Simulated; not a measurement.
# MgH5W: from a guess to a relaxed structure

Where does this trial cell of MgH5W go when cell and atoms are let free?

Computed with an electronic-structure code (DFT PBE, scalar-relativistic, plane waves, PAW, unless a step's input says otherwise).

### Step 1. The starting structure

It takes space group P6/mmm (No. 191, hexagonal). The conventional cell has a = 3.520 Å, b = 3.520 Å, c = 6.651 Å, α = 90.00°, β = 90.00°, γ = 120.00°. Mg (site symmetry 6/mmm) has 2 H at 1.72 Å as nearest neighbours. H (site symmetry mmm) is surrounded by 2 W at 1.76 Å and 4 H at 1.76 Å. Around H (site symmetry 6mm) lie 1 W at 1.60 Å and 1 Mg at 1.72 Å. Around W (site symmetry 6/mmm) lie 8 H at 1.60 to 1.76 Å.

Structure file:

```cif
data_structure
_symmetry_space_group_name_H-M 'P6/mmm'
_symmetry_Int_Tables_number 191
_cell_length_a 3.5204
_cell_length_b 3.5204
_cell_length_c 6.6511
_cell_angle_alpha 90.000
_cell_angle_beta 90.000
_cell_angle_gamma 120.000
_cell_volume 71.39
loop_
_atom_site_label
_atom_site_type_symbol
_atom_site_symmetry_multiplicity
_atom_site_Wyckoff_symbol
_atom_site_fract_x
_atom_site_fract_y
_atom_site_fract_z
_atom_site_occupancy
Mg1 Mg 1 b 0.00000 0.00000 0.50000 1
H1 H 3 f 0.50000 0.00000 0.00000 1
H2 H 2 e 0.00000 0.00000 0.75888 1
W1 W 1 a 0.00000 0.00000 0.00000 1
```

Recipe of the guess: random cell by space group and Wyckoff sites (P6/mmm, No. 191). The dimensions are guesses.

### Step 2. A first look at the guess

Contents of input.yaml:

```yaml
crystal:
  lattice:
    - [3.52040572, 0.0, 0.0]
    - [-1.76020286, 3.04876079, 0.0]
    - [0.0, 0.0, 6.65114746]
  atoms:
    - { symbol: Mg, position: [0.0, 0.0, 0.5] }
    - { symbol: H, position: [0.5, 0.0, 0.0] }
    - { symbol: H, position: [0.0, 0.5, 0.0] }
    - { symbol: H, position: [0.5, 0.5, 0.0] }
    - { symbol: H, position: [0.0, 0.0, 0.75887686] }
    - { symbol: H, position: [0.0, 0.0, 0.24112314] }
    - { symbol: W, position: [0.0, 0.0, 0.0] }
basis:
  ecutwfc: 420
kpoints:
  mp_grid: { grid: [6, 6, 4] }
hamiltonian:
  xc: pbe
scf:
  occupations: { method: gaussian, width: 0.1 }
  lower_state_search: "off"
output:
  forces: true
  stress: true
  eigenvalues: true
```

Launch:

```sh
$ dft run input.yaml --threads 1 --pin off --max-ram 2048MiB --backend cpu --events-out ev --progress --plain --runs-dir out
```

The program printed, cut to the lines that bear on the results:

```text
[...]
SCF converged after 8 iterations
Free energy (F): -12383.161626 eV
[...]
E sigma→0 (E₀):  -12383.152918 eV
Entropy (-TS):   -0.017416 eV (-2.488 meV/atom)
Fermi energy:    6.149408 eV
[...]
--- Forces (eV/Å), atoms counted from 1 ---
  atom   1  Mg    -0.00000000     0.00000000     0.00000000
  atom   2  H     -0.00000000    -0.00000000     0.00000000
  atom   3  H      0.00000000    -0.00000000     0.00000000
  atom   4  H      0.00000000     0.00000000     0.00000000
  atom   5  H      0.00000000    -0.00000000    -2.60907931
  atom   6  H      0.00000000     0.00000000     2.60907931
  atom   7  W     -0.00000000     0.00000000     0.00000000
[...]
--- Stress (GPa, compression-positive) ---
        7.662538       0.000000      -0.000000
        0.000000       7.662538      -0.000000
       -0.000000      -0.000000      25.533179
  P = ⅓ Tr σ = 13.6194 GPa (136.194 kbar)
--- Band table (eV; the first three rows and the last of 21) ---
  k-point 0: bands = ["-70.1361", "-67.7582", "-36.9223", "-36.9223", "-36.8262", "-32.0933", "-32.0933", "-32.0522", "-4.4712", "-1.0577", "1.5706", "1.5706", "1.7111", "4.3316", "6.9771", "6.9771", "12.3393", "14.4292", "14.7075", "14.8027", "15.6692", "15.6692"]
[...]
```

Run time: 1.7 s. Hardware: 1 thread of Arm Neoverse V2, shared host; peak memory 0.32 GiB.

From the probe: pressure 13.6 GPa, largest force 2.61 eV/Å, gap on this mesh none (metal). A cheap, loose relaxation comes first.

(Part 1 of 3 ends here.)
